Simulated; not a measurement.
# Lu2Se3: one candidate of a structure search

Aim: relax a trial structure of Lu2Se3 and see where it ends.

Program: an electronic-structure code. Level of theory: DFT PBE, scalar-relativistic, plane waves, PAW. These are calculated values, not measurements.

## (1) The system as given

Symmetry: P321, No. 150, trigonal system. The conventional cell has a = 4.478 Å, b = 4.478 Å, c = 6.973 Å, α = 90.00°, β = 90.00°, γ = 120.00°. Around Lu (site symmetry 3) lie 3 Se at 2.44 Å. Se (site symmetry 2) has 2 Se at 1.94 Å and 2 Lu at 2.44 Å as nearest neighbours.

Structure file:

```
CELL_PARAMETERS angstrom
4.47754 0.00000 0.00000
-2.23877 3.87766 0.00000
0.00000 0.00000 6.97266
ATOMIC_POSITIONS crystal
Lu 0.33333 0.66667 0.25000
Lu 0.66667 0.33333 0.75000
Se 0.25000 0.25000 0.00000
Se 0.75000 0.00000 0.00000
Se 0.00000 0.75000 0.00000
```

Recipe of the guess: species swapped into a database cell of La2O3 (P321, No. 150), with Lu on the La sites and Se on the O sites. Lengths come from tabulated atomic sizes and are only a guess.

## (2) The guess as it stands, on a coarse mesh

Input file input.yaml:

```yaml
crystal:
  lattice:
    - [4.47754167, 0.0, 0.0]
    - [-2.23877084, 3.87766483, 0.0]
    - [0.0, 0.0, 6.97266013]
  atoms:
    - { symbol: Lu, position: [0.33333333, 0.66666667, 0.25] }
    - { symbol: Lu, position: [0.66666667, 0.33333333, 0.75] }
    - { symbol: Se, position: [0.24999999, 0.24999999, 0.0] }
    - { symbol: Se, position: [0.75000001, 0.0, 0.0] }
    - { symbol: Se, position: [0.0, 0.75000001, 0.0] }
basis:
  ecutwfc: 420
kpoints:
  mp_grid: { grid: [6, 6, 4] }
hamiltonian:
  xc: pbe
scf:
  occupations: { method: gaussian, width: 0.1 }
  lower_state_search: "off"
output:
  forces: true
  stress: true
  eigenvalues: true
```

On the command line:

```sh
$ dft run input.yaml --threads 1 --pin off --max-ram 2560MiB --backend cpu --events-out ev --progress --plain --runs-dir out
```

Output, shortened:

```text
[...]
SCF converged after 8 iterations
Free energy (F): -45858.318807 eV
[...]
E sigma→0 (E₀):  -45858.309274 eV
Entropy (-TS):   -0.019067 eV (-3.813 meV/atom)
Fermi energy:    13.084458 eV
[...]
--- Forces (eV/Å), atoms counted from 1 ---
  atom   1  Lu     0.00000000    -0.00000000     7.33937108
  atom   2  Lu    -0.00000000     0.00000000    -7.33937108
  atom   3  Se    11.14492936    19.30358392    -0.00000000
  atom   4  Se   -22.28985874    -0.00000001    -0.00000000
  atom   5  Se    11.14492938   -19.30358391     0.00000000
[...]
--- Stress (GPa, compression-positive) ---
       76.041841      -0.000000       0.000000
       -0.000000      76.041841      -0.000000
        0.000000      -0.000000      26.834462
  P = ⅓ Tr σ = 59.6394 GPa (596.394 kbar)
--- Band table (eV; the first three rows and the last of 24) ---
[...]
```

It took 13 s on 1 thread of Intel Xeon Platinum 8375C at 2.90GHz (Ice Lake), shared host; peak memory 0.49 GiB.

The probe gives pressure 59.6 GPa, largest force 22.29 eV/Å, gap on this mesh none (metal). A guess like this is first relaxed loosely on the coarse mesh.

## (3) A loose first relaxation

Changes to input.yaml since step 2:

```diff
@@ -24 +24,6 @@
   eigenvalues: true
+relax:
+  adjacent_minimum: "off"
+  f_tol: 0.04
+  max_steps: 70
+  cell: { stress_tol: 0.4 }
```

On the command line:

```sh
$ dft run input.yaml --threads 1 --pin off --max-ram 2560MiB --backend cpu --events-out ev --progress --plain --runs-dir out
```

Output:

```text
Warning: RAYON_NUM_THREADS=1 ignored (pool sized by the plan → 1); use --threads N
Engine: dft, x86_64-unknown-linux-gnu
Pseudopotentials: kind: paw
Pseudopotential: Lu, paw, valence charge 25, recommended cutoff 420 eV (normal), Lu.paw
Pseudopotential: Se, paw, valence charge 16, recommended cutoff 420 eV (normal), Se.paw
Functional definition: PBE
  parameter kappa = 0.804
  parameter beta = 0.06672455060314922
  exchange = pbe_x(kappa = kappa, mu = beta*pi^2/3)
  correlation = pbe_c(beta = beta)
Crystal: 5 atoms, lattice volume = 121.062 Å³
Basis set: ecut = 420 eV, 2381 PW (Γ), exchange–correlation on 60×60×96 points (8 copies of the dense FFT grid, shifted against one another)
Bands: 59, of which v1, the nominal top of the filled ones, is band 49 counted from 1 (48 counted from 0)
Symmetry: 6 space group operations
Space group: P321 (ITA 150), of the structure as read, at distance tolerance 4.9e-5 Å
k-points: 24 of 144 (time reversal used)
Non-local potential: Lu, projectors of the file, l = 0: 3, l = 1: 2, l = 2: 2, l = 3: 3
Non-local potential: Se, projectors of the file, l = 0: 2, l = 1: 2, l = 2: 3, l = 3: 1
PAW form: soft (Blöchl's): semilocal exchange-correlation on the pseudo side does not see the compensation charge
PAW one-centre angular grid: Lu, 590 points (default); XC on 64 Gauss nodes
PAW one-centre angular grid: Se, 590 points (default); XC on 64 Gauss nodes
Initial density: superposition of atomic densities (neutral atoms: chi_scale 0, normalization atom), corrected by the library's trained network
Initial wavefunctions: pseudopotential atomic-orbital guess
Functional: x = pbe(κ = 0.804, μ = 0.2195149727645171), c = pbe(β = 0.06672455060314922)
SCF iter   1: F=—  HF=-45858.358623 eV  |F-HF|=—  |Δ(HF+E_count)|=         —  Δρ=1.10e-2  dr2=1.78e-1  ethr=1.77e-3  ⟨swp⟩=7.3  Hψ=6633  notcnv=0
preconditioner: auto → LDOS  [metal: Δε(μ)=0.065 eV  Ē_g=13.194 eV  σ=0.100 eV  W_gap=0.34  n_scr=34 (ndim 8)  ℏωp=27.0 eV  f_vac=0.091  D(μ)=3.94/eV (n_scr^D=34)  β→1.0]
SCF iter   2: F=—  HF=-45858.337817 eV  |F-HF|=—  |Δ(HF+E_count)|=   2.08e-2  Δρ=7.36e-3  dr2=8.57e-2  ethr=1.81e-4  ⟨swp⟩=3.5  Hψ=3443  notcnv=0  defer=61
SCF iter   3: F=—  HF=-45858.320166 eV  |F-HF|=—  |Δ(HF+E_count)|=   1.77e-2  Δρ=2.14e-3  dr2=5.53e-3  ethr=8.75e-5  ⟨swp⟩=3.4  Hψ=2794  notcnv=0  defer=61
SCF iter   4: F=—  HF=-45858.319264 eV  |F-HF|=—  |Δ(HF+E_count)|=   9.03e-4  Δρ=9.17e-4  dr2=7.19e-4  ethr=5.64e-6  ⟨swp⟩=2.9  Hψ=3339  notcnv=0  defer=61
SCF iter   5: F=—  HF=-45858.318849 eV  |F-HF|=—  |Δ(HF+E_count)|=   4.15e-4  Δρ=3.47e-4  dr2=1.37e-4  ethr=7.34e-7  ⟨swp⟩=3.0  Hψ=3094  notcnv=0  defer=61
SCF iter   6: F=—  HF=-45858.318838 eV  |F-HF|=—  |Δ(HF+E_count)|=   1.15e-5  Δρ=1.32e-4  dr2=2.08e-5  ethr=1.40e-7  ⟨swp⟩=2.0  Hψ=2453  notcnv=0  defer=61
SCF iter   7: F=—  HF=-45858.318806 eV  |F-HF|=—  |Δ(HF+E_count)|=   3.14e-5  Δρ=3.54e-5  dr2=2.26e-6  ethr=2.12e-8  ⟨swp⟩=2.0  Hψ=2003  notcnv=0  defer=61
SCF iter   8: F=-45858.318807 eV  HF=-45858.318807 eV  |F-HF|=2.04e-8  |Δ(HF+E_count)|=   9.82e-7  Δρ=6.83e-6  dr2=5.77e-8  ethr=1.02e-10  ⟨swp⟩=13.2  Hψ=10853  notcnv=0
SCF 1 converged in 8 iterations: F = -45858.318807 eV  dr2 = 5.77e-8
relax step   1: F+E_penalty+E_count = -45858.31880724 eV  Δ(F+E_penalty+E_count) = +0.000e0 eV  max|allowed force component| = 2.229e1 eV/Å  Δτ_max = 0.0000 Å  P = +59.639 GPa  Ω = 121.062 Å³  (8 SCF iters, dr2 threshold 1.00e-7 eV, accepted)
[... from here on, the SCF cycles and remarks between the steps are left out ...]
relax step   2: F+E_penalty+E_count = -45869.45404759 eV  Δ(F+E_penalty+E_count) = -1.114e1 eV  max|allowed force component| = 3.296e0 eV/Å  Δτ_max = 0.1969 Å  P = +20.272 GPa  Ω = 133.079 Å³  energy of the carried Pulay correction = -4.241e-3 eV  (9 SCF iters, dr2 threshold 5.00e-7 eV, accepted)
relax step   3: F+E_penalty+E_count = -45871.38776207 eV  Δ(F+E_penalty+E_count) = -1.934e0 eV  max|allowed force component| = 2.431e0 eV/Å  Δτ_max = 0.1148 Å  P = +9.120 GPa  Ω = 144.004 Å³  energy of the carried Pulay correction = -7.766e-3 eV  (8 SCF iters, dr2 threshold 5.00e-7 eV, accepted)
relax step   4: F+E_penalty+E_count = -45872.33205321 eV  Δ(F+E_penalty+E_count) = -9.443e-1 eV  max|allowed force component| = 1.422e0 eV/Å  Δτ_max = 0.0672 Å  P = +3.319 GPa  Ω = 153.308 Å³  energy of the carried Pulay correction = -1.055e-2 eV  (8 SCF iters, dr2 threshold 5.00e-7 eV, accepted)
relax step   5: F+E_penalty+E_count = -45872.76936118 eV  Δ(F+E_penalty+E_count) = -4.373e-1 eV  max|allowed force component| = 1.144e0 eV/Å  Δτ_max = 0.0107 Å  P = +1.980 GPa  Ω = 157.543 Å³  energy of the carried Pulay correction = -1.175e-2 eV  (8 SCF iters, dr2 threshold 5.00e-7 eV, accepted)
relax step   6: F+E_penalty+E_count = -45873.15933934 eV  Δ(F+E_penalty+E_count) = -3.900e-1 eV  max|allowed force component| = 4.910e-1 eV/Å  Δτ_max = 0.0328 Å  P = +0.093 GPa  Ω = 163.552 Å³  energy of the carried Pulay correction = -1.341e-2 eV  (10 SCF iters, dr2 threshold 5.00e-7 eV, accepted)
relax step   7: F+E_penalty+E_count = -45873.44944623 eV  Δ(F+E_penalty+E_count) = -2.901e-1 eV  max|allowed force component| = 2.754e-1 eV/Å  Δτ_max = 0.0181 Å  P = -0.162 GPa  Ω = 162.915 Å³  energy of the carried Pulay correction = -1.323e-2 eV  (9 SCF iters, dr2 threshold 5.00e-7 eV, accepted)
relax step   8: F+E_penalty+E_count = -45873.74156917 eV  Δ(F+E_penalty+E_count) = -2.921e-1 eV  max|allowed force component| = 4.657e-2 eV/Å  Δτ_max = 0.0131 Å  P = +0.068 GPa  Ω = 158.887 Å³  energy of the carried Pulay correction = -1.213e-2 eV  (8 SCF iters, dr2 threshold 5.00e-7 eV, accepted)
relax step   9: F+E_penalty+E_count = -45874.17837090 eV  Δ(F+E_penalty+E_count) = -4.368e-1 eV  max|allowed force component| = 1.758e-1 eV/Å  Δτ_max = 0.0271 Å  P = +0.105 GPa  Ω = 153.681 Å³  energy of the carried Pulay correction = -1.066e-2 eV  (7 SCF iters, dr2 threshold 5.00e-7 eV, accepted)
relax step  10: F+E_penalty+E_count = -45874.73543106 eV  Δ(F+E_penalty+E_count) = -5.571e-1 eV  max|allowed force component| = 7.474e-1 eV/Å  Δτ_max = 0.0357 Å  P = +0.308 GPa  Ω = 147.464 Å³  energy of the carried Pulay correction = -8.823e-3 eV  (8 SCF iters, dr2 threshold 5.00e-7 eV, accepted)
relax step  11: F+E_penalty+E_count = -45875.34682455 eV  Δ(F+E_penalty+E_count) = -6.114e-1 eV  max|allowed force component| = 1.384e0 eV/Å  Δτ_max = 0.0561 Å  P = +0.705 GPa  Ω = 140.159 Å³  energy of the carried Pulay correction = -6.559e-3 eV  (9 SCF iters, dr2 threshold 5.00e-7 eV, accepted)
relax step  12: F+E_penalty+E_count = -45875.95246020 eV  Δ(F+E_penalty+E_count) = -6.056e-1 eV  max|allowed force component| = 2.218e0 eV/Å  Δτ_max = 0.0758 Å  P = +1.439 GPa  Ω = 132.031 Å³  energy of the carried Pulay correction = -3.888e-3 eV  (9 SCF iters, dr2 threshold 5.00e-7 eV, accepted)
relax step  13: F+E_penalty+E_count = -45876.56215893 eV  Δ(F+E_penalty+E_count) = -6.097e-1 eV  max|allowed force component| = 2.779e0 eV/Å  Δτ_max = 0.1572 Å  P = +3.897 GPa  Ω = 121.835 Å³  energy of the carried Pulay correction = -2.854e-4 eV  (9 SCF iters, dr2 threshold 5.00e-7 eV, accepted)
relax step  14: F+E_penalty+E_count = -45877.01472561 eV  Δ(F+E_penalty+E_count) = -4.526e-1 eV  max|allowed force component| = 2.594e0 eV/Å  Δτ_max = 0.1950 Å  P = +5.463 GPa  Ω = 115.731 Å³  energy of the carried Pulay correction = +2.019e-3 eV  (9 SCF iters, dr2 threshold 5.00e-7 eV, accepted)
relax step  15: F+E_penalty+E_count = -45877.45196108 eV  Δ(F+E_penalty+E_count) = -4.372e-1 eV  max|allowed force component| = 1.935e0 eV/Å  Δτ_max = 0.1951 Å  P = +3.896 GPa  Ω = 115.890 Å³  energy of the carried Pulay correction = +1.958e-3 eV  (9 SCF iters, dr2 threshold 5.00e-7 eV, accepted)
relax step  16: F+E_penalty+E_count = -45877.78126763 eV  Δ(F+E_penalty+E_count) = -3.293e-1 eV  max|allowed force component| = 1.295e0 eV/Å  Δτ_max = 0.2000 Å  P = +0.798 GPa  Ω = 116.814 Å³  energy of the carried Pulay correction = +1.602e-3 eV  (8 SCF iters, dr2 threshold 5.00e-7 eV, accepted)
relax step  17: F+E_penalty+E_count = -45877.97726675 eV  Δ(F+E_penalty+E_count) = -1.960e-1 eV  max|allowed force component| = 6.905e-1 eV/Å  Δτ_max = 0.1934 Å  P = +0.937 GPa  Ω = 116.066 Å³  energy of the carried Pulay correction = +1.890e-3 eV  (9 SCF iters, dr2 threshold 5.00e-7 eV, accepted)
relax step  18: F+E_penalty+E_count = -45878.07304082 eV  Δ(F+E_penalty+E_count) = -9.577e-2 eV  max|allowed force component| = 1.917e-1 eV/Å  Δτ_max = 0.2000 Å  P = +0.654 GPa  Ω = 115.813 Å³  energy of the carried Pulay correction = +1.988e-3 eV  (9 SCF iters, dr2 threshold 5.00e-7 eV, accepted)
relax step  19: F+E_penalty+E_count = -45878.08044789 eV  Δ(F+E_penalty+E_count) = -7.407e-3 eV  max|allowed force component| = 2.811e-2 eV/Å  Δτ_max = 0.0691 Å  P = -0.481 GPa  Ω = 116.667 Å³  energy of the carried Pulay correction = +1.658e-3 eV  (9 SCF iters, dr2 threshold 5.00e-7 eV, accepted)
relax step  20: F+E_penalty+E_count = -45878.08123903 eV  Δ(F+E_penalty+E_count) = -7.911e-4 eV  max|allowed force component| = 1.095e-3 eV/Å  Δτ_max = 0.0049 Å  P = -0.002 GPa  Ω = 116.335 Å³  energy of the carried Pulay correction = +1.786e-3 eV  (7 SCF iters, dr2 threshold 5.00e-7 eV, accepted)
relax step  21: F+E_penalty+E_count = -45879.06982142 eV  Δ(F+E_penalty+E_count) = -9.886e-1 eV  max|allowed force component| = 7.141e-3 eV/Å  Δτ_max = 0.0000 Å  P = +9.487 GPa  Ω = 116.335 Å³  stress off target by 1.41e1 GPa  SCF on the basis re-selected at this cell (its energy is not comparable with the rows above)  (10 SCF iters)
relax step  22: F+E_penalty+E_count = -45879.66952678 eV  Δ(F+E_penalty+E_count) = -5.997e-1 eV  max|allowed force component| = 6.673e-2 eV/Å  Δτ_max = 0.0339 Å  P = +5.300 GPa  Ω = 124.253 Å³  energy of the carried Pulay correction = -1.690e-3 eV  (9 SCF iters, dr2 threshold 5.00e-7 eV, accepted)
relax step  23: F+E_penalty+E_count = -45879.99701713 eV  Δ(F+E_penalty+E_count) = -3.275e-1 eV  max|allowed force component| = 1.123e-1 eV/Å  Δτ_max = 0.0484 Å  P = +2.419 GPa  Ω = 132.507 Å³  energy of the carried Pulay correction = -3.339e-3 eV  (9 SCF iters, dr2 threshold 5.00e-7 eV, accepted)
relax step  24: F+E_penalty+E_count = -45880.16348527 eV  Δ(F+E_penalty+E_count) = -1.665e-1 eV  max|allowed force component| = 3.248e-2 eV/Å  Δτ_max = 0.1105 Å  P = +1.254 GPa  Ω = 142.184 Å³  energy of the carried Pulay correction = -5.145e-3 eV  (9 SCF iters, dr2 threshold 5.00e-7 eV, accepted)
relax step  25: F+E_penalty+E_count = -45880.20692719 eV  Δ(F+E_penalty+E_count) = -4.344e-2 eV  max|allowed force component| = 2.325e-2 eV/Å  Δτ_max = 0.0970 Å  P = +0.165 GPa  Ω = 151.669 Å³  energy of the carried Pulay correction = -6.785e-3 eV  (9 SCF iters, dr2 threshold 5.00e-7 eV, accepted)
relax step  26: F+E_penalty+E_count = -45880.22659214 eV  Δ(F+E_penalty+E_count) = -1.966e-2 eV  max|allowed force component| = 2.181e-2 eV/Å  Δτ_max = 0.0000 Å  P = +0.339 GPa  Ω = 151.669 Å³  stress off target by 3.74e-1 GPa  SCF on the basis re-selected at this cell (its energy is not comparable with the rows above)  (7 SCF iters)
basis re-selected at this cell: Δ(F+E_penalty+E_count) = -1.966e-2 eV, ΔP = +0.174 GPa vs the last step (what re-selecting the basis moved, of the pressure what is left beyond the Pulay correction that the steps carried, after the strain that the cell walked since its last selection, with what the two solves' SCF thresholds leave and, on support functions, any second-order correction that the steps lacked; it is no measure of the basis error at this ecutwfc). The dense FFT grid was sized anew with the basis: this SCF ran on 48×48×25 points, the steps before it on 45×45×25, so part of this shift can come from that change (see relax.cell in the input reference). This SCF's stress stands 3.74e-1 GPa from its target on what of the cell is left free (relax.cell.stress_tol is 4.00e-1 GPa) and its largest allowed force component is 2.18e-2 eV/Å (relax.f_tol is 4.00e-2 eV/Å): within both
SCF converged after 7 iterations
Free energy (F): -45880.226592 eV
Harris-Foulkes:  -45880.226592 eV  (|F-HF|=1.28e-8)
Internal energy: -45880.226592 eV  (E = F + TS)
E sigma→0 (E₀):  -45880.226592 eV
Fermi energy:    8.323655 eV
--- Per-component energies (eV) ---
  E_band       = -1400.835670
  E_kinetic    = 1194.759226
  E_local      = -25272.615957  (includes V_loc(G=0)·N_el)
  E_nonlocal   = -637.309617
  E_hartree    = 11380.461638
  E_xc         = -751.884219
  E_vxc        = -814.853810  (∫ρ·V_xc dr)
  E_paw        = -20479.421296  (= ΣΔE_a)
  E_vpaw       = 1368.262485  (= ΣTr[D̂ρ^β])
  E_aug_tail   = -0.001697  (compensation charges beyond the density's cutoff)
  E_ewald      = -11314.214669
  E_smearing   = -0.000000  (= −TS)
  E_closure    = 0.000000  (closes the sum)
  Σ components = -45880.226592   (vs F -45880.226592, Δ=0.00e0)
--- Forces (eV/Å), atoms counted from 1 ---
  atom   1  Lu    -0.00000000    -0.00000000    -0.00081358
  atom   2  Lu    -0.00000000     0.00000000     0.00081358
  atom   3  Se    -0.01090542    -0.01888873     0.00000000
  atom   4  Se     0.02181083     0.00000000    -0.00000000
  atom   5  Se    -0.01090542     0.01888873     0.00000000
  max |Σ_I F_I| component: 1.56e-17 eV/Å
--- Stress (GPa, compression-positive) ---
        0.374299       0.000000       0.000000
        0.000000       0.374299      -0.000000
        0.000000      -0.000000       0.269504
  P = ⅓ Tr σ = 0.3394 GPa (3.394 kbar)
--- Band table (eV; the first three rows and the last of 24) ---
  k-point 0: bands = ["-48.0447", "-48.0429", "-38.4984", "-38.4980", "-38.4980", "-38.4906", "-38.4902", "-38.4902", "-38.4625", "-38.4625", "-38.4622", "-38.4583", "-38.4583", "-38.4583", "-38.4513", "-38.4513", "-38.4510", "-18.8080", "-18.8080", "-18.7529", "-18.7529", "-18.6020", "-18.5884", "-4.7957", "-3.8171", "-3.8171", "2.9650", "3.1893", "3.1902", "3.1902", "3.2081", "3.2196", "3.2196", "3.2222", "3.2377", "3.2377", "3.2385", "3.2454", "3.2454", "3.2694", "3.2721", "5.3727", "5.3727", "6.2995", "6.8004", "6.8004", "6.8877", "6.8877", "7.5896", "8.9789", "11.0703", "11.3110", "11.3110", "11.4066", "11.5259", "11.5259", "12.6791", "12.6791", "14.6771"]
[... 3 lines left out ...]
--- Relaxed structure (24 steps of the walk, 24 accepted, 2 SCFs on fresh bases) ---
  F+E_penalty+E_count = -45880.22659214 eV   max|allowed force component| = 2.181e-2 eV/Å   (the final SCF, on the basis selected at the relaxed cell)
  cell:  # Å, volume = 151.6694 Å³
    - [6.9379239029472055, 4.47300377384004e-9, 8.648970480162036e-18]
    - [-3.4689619553473383, 6.00841834723906, -1.455632718058574e-17]
    - [1.3468625453766479e-17, -1.8398484506535973e-17, 3.6383817460417314]
  atoms:
    - { symbol: Lu, position: [0.3333333333333334, 0.6666666666666666, 0.5000643193633181] }
    - { symbol: Lu, position: [0.6666666666666667, 0.3333333333333333, 0.4999356806366818] }
    - { symbol: Se, position: [0.3852968574056219, 0.3852968574056219, -3.796982654359453e-18] }
    - { symbol: Se, position: [0.6147031425943782, -1.051564820499278e-17, -4.543089352403595e-18] }
    - { symbol: Se, position: [1.1102230246251565e-16, 0.6147031425943782, 1.7720335663482393e-18] }
```

Wall time 8 min (1 thread of Intel Xeon Platinum 8375C at 2.90GHz (Ice Lake), shared host); peak memory 0.54 GiB.

Relaxation path:

| step | energy from step 1 (eV/cell) | largest force component (eV/Å) | pressure (GPa) | volume (Å³) |
| --- | --- | --- | --- | --- |
| 1 | 0.0000 | 22.2899 | 59.64 | 121.06 |
| 2 | -11.1352 | 3.2965 | 20.27 | 133.08 |
| 3 | -13.0690 | 2.4313 | 9.12 | 144.00 |
| 4 | -14.0132 | 1.4216 | 3.32 | 153.31 |
| 5 | -14.4506 | 1.1444 | 1.98 | 157.54 |
| 6 | -14.8405 | 0.4910 | 0.09 | 163.55 |
| 7 | -15.1306 | 0.2754 | -0.16 | 162.92 |
| 8 | -15.4228 | 0.0466 | 0.07 | 158.89 |
| 9 | -15.8596 | 0.1758 | 0.10 | 153.68 |
| 10 | -16.4166 | 0.7474 | 0.31 | 147.46 |
| 11 | -17.0280 | 1.3844 | 0.70 | 140.16 |
| 12 | -17.6337 | 2.2178 | 1.44 | 132.03 |
| 13 | -18.2434 | 2.7787 | 3.90 | 121.84 |
| 14 | -18.6959 | 2.5938 | 5.46 | 115.73 |
| 15 | -19.1332 | 1.9346 | 3.90 | 115.89 |
| 16 | -19.4625 | 1.2954 | 0.80 | 116.81 |
| 17 | -19.6585 | 0.6905 | 0.94 | 116.07 |
| 18 | -19.7542 | 0.1917 | 0.65 | 115.81 |
| 19 | -19.7616 | 0.0281 | -0.48 | 116.67 |
| 20 | -19.7624 | 0.0011 | 0.00 | 116.33 |
| 21 | -20.7510 | 0.0071 | 9.49 | 116.33 |
| 22 | -21.3507 | 0.0667 | 5.30 | 124.25 |
| 23 | -21.6782 | 0.1123 | 2.42 | 132.51 |
| 24 | -21.8447 | 0.0325 | 1.25 | 142.18 |
| 25 | -21.8881 | 0.0232 | 0.17 | 151.67 |
| 26 | -21.9078 | 0.0218 | 0.34 | 151.67 |

Step 1 is the start. Steps 21, 26 each repeat the geometry before them on a plane-wave basis chosen anew, so the energy can jump there without any move.

|  | before | after | change |
| --- | --- | --- | --- |
| a (Å) | 4.478 | 6.938 | +54.9 % |
| b (Å) | 4.478 | 6.938 | +54.9 % |
| c (Å) | 6.973 | 3.638 | -47.8 % |
| volume (Å³/atom) | 24.21 | 30.33 | +25.3 % |
| shortest distance (Å) | 1.939 | 2.820 | +45.5 % |
| space group (0.01 Å) | P321 | P-62m | changed |

## (4) Another rough relaxation

The end of the coarse run is made exact in the group found at a tolerance of 0.06 Å and reduced to its primitive cell.

Input file input.yaml:

```yaml
crystal:
  lattice:
    - [6.9379239029, 0.0, 0.0]
    - [-3.4689619515, 6.0084183495, 0.0]
    - [0.0, 0.0, 3.638381746]
  atoms:
    - { symbol: Lu, position: [0.3333333333, 0.6666666667, 0.5] }
    - { symbol: Lu, position: [0.6666666667, 0.3333333333, 0.5] }
    - { symbol: Se, position: [0.3852968574, 0.3852968574, 0.0] }
    - { symbol: Se, position: [0.6147031426, 0.0, 0.0] }
    - { symbol: Se, position: [0.0, 0.6147031426, 0.0] }
basis:
  ecutwfc: 420
kpoints:
  mp_grid: { grid: [3, 3, 6] }
hamiltonian:
  xc: pbe
scf:
  occupations: { method: gaussian, width: 0.1 }
  lower_state_search: "off"
output:
  forces: true
  stress: true
  eigenvalues: true
relax:
  adjacent_minimum: "off"
  f_tol: 0.04
  max_steps: 70
  cell: { stress_tol: 0.4 }
```

On the command line:

```sh
$ dft run input.yaml --threads 1 --pin off --max-ram 2560MiB --backend cpu --events-out ev --progress --plain --runs-dir out
```

Output, shortened:

```text
[...]
relax step   2: F+E_penalty+E_count = -45880.28988498 eV  Δ(F+E_penalty+E_count) = -4.220e-10 eV  max|allowed force component| = 2.913e-2 eV/Å  Δτ_max = 0.0000 Å  P = +0.195 GPa  Ω = 151.669 Å³  stress off target by 3.99e-1 GPa  SCF on the basis re-selected at this cell (its energy is not [...]
SCF converged after 4 iterations
Free energy (F): -45880.289885 eV
[...]
E sigma→0 (E₀):  -45880.289885 eV
[...]
  cell:  # Å, volume = 151.6694 Å³
    - [6.937923902937712, 2.886763217575855e-11, 0.0]
    - [-3.468961951493856, 6.008418349452906, 0.0]
    - [0.0, 0.0, 3.638381746]
  atoms:
    - { symbol: Lu, position: [0.3333333333333333, 0.6666666666666667, 0.5] }
    - { symbol: Lu, position: [0.6666666666666667, 0.3333333333333333, 0.5] }
    - { symbol: Se, position: [0.38529685739999997, 0.3852968574, 0.0] }
    - { symbol: Se, position: [0.6147031426, 0.0, 0.0] }
    - { symbol: Se, position: [0.0, 0.6147031426, 0.0] }
```

Run time: 20 s. Hardware: 1 thread of Intel Xeon Platinum 8375C at 2.90GHz (Ice Lake), shared host; peak memory 0.49 GiB.

(Part 1 of 3 ends here.)
